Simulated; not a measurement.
# WF5: the cost of one run

Method: DFT PBE, scalar-relativistic, plane waves, PAW.

3 further runs of the same task are left out: 3 set aside as unsound or not needed.

**1. Starting point**

Symmetry: F-43m, No. 216, cubic system. Conventional cell: a = 7.071 Å, b = 7.071 Å, c = 7.071 Å, α = 90.00°, β = 90.00°, γ = 90.00°. W (site symmetry -43m) has 16 F at 2.93 to 3.06 Å as nearest neighbours. F (site symmetry 3m) is surrounded by 9 F at 2.50 to 2.93 Å and 3 W at 2.93 Å. Around F (site symmetry -43m) lie 12 F at 2.93 Å and 4 W at 3.06 Å.

As a file:

```cif
data_structure
_symmetry_space_group_name_H-M 'P 1'
_symmetry_Int_Tables_number 1
_cell_length_a 4.9999
_cell_length_b 4.9999
_cell_length_c 4.9999
_cell_angle_alpha 60.000
_cell_angle_beta 60.000
_cell_angle_gamma 60.000
_cell_volume 88.39
loop_
_atom_site_label
_atom_site_type_symbol
_atom_site_fract_x
_atom_site_fract_y
_atom_site_fract_z
_atom_site_occupancy
W1 W 0.00000 0.00000 0.00000 1
F1 F 0.37500 0.87500 0.37500 1
F2 F 0.37500 0.37500 0.87500 1
F3 F 0.37500 0.37500 0.37500 1
F4 F 0.87500 0.37500 0.37500 1
F5 F 0.75000 0.75000 0.75000 1
```

This is candidate A: Be5Au type (F-43m, No. 216).

(A quick probe on a coarse mesh, which set the mesh and smearing, is not shown.)

**3. Coarse relaxation (candidate A)**

The input, input.yaml:

```yaml
crystal:
  lattice:
    - [0.0, 3.5354943759, 3.5354943759]
    - [3.5354943759, 0.0, 3.5354943759]
    - [3.5354943759, 3.5354943759, 0.0]
  atoms:
    - { symbol: W, position: [0.0, 0.0, 0.0], spin: 2.53 }
    - { symbol: F, position: [0.375, 0.875, 0.375], spin: 0.26 }
    - { symbol: F, position: [0.375, 0.375, 0.875], spin: 0.26 }
    - { symbol: F, position: [0.375, 0.375, 0.375], spin: 0.26 }
    - { symbol: F, position: [0.875, 0.375, 0.375], spin: 0.26 }
    - { symbol: F, position: [0.75, 0.75, 0.75], spin: -0.25 }
basis:
  ecutwfc: 420
kpoints:
  mp_grid: { grid: [4, 4, 4] }
hamiltonian:
  xc: pbe
scf:
  occupations: { method: gaussian, width: 0.1 }
  lower_state_search: "off"
output:
  forces: true
  stress: true
  eigenvalues: true
  populations: true
magnetization:
  spin_polarized: true
relax:
  adjacent_minimum: "off"
  f_tol: 0.04
  max_steps: 70
  cell: { stress_tol: 0.4 }
```

Command:

```bash
$ dft run input.yaml --threads 1 --pin off --max-ram 2560MiB --backend cpu --events-out ev --progress --plain --runs-dir out
```

What time and memory should one allow on 1 thread of Intel Xeon 6975P-C (Granite Rapids), shared host?

About 32 s, with a peak of 0.41 GiB.
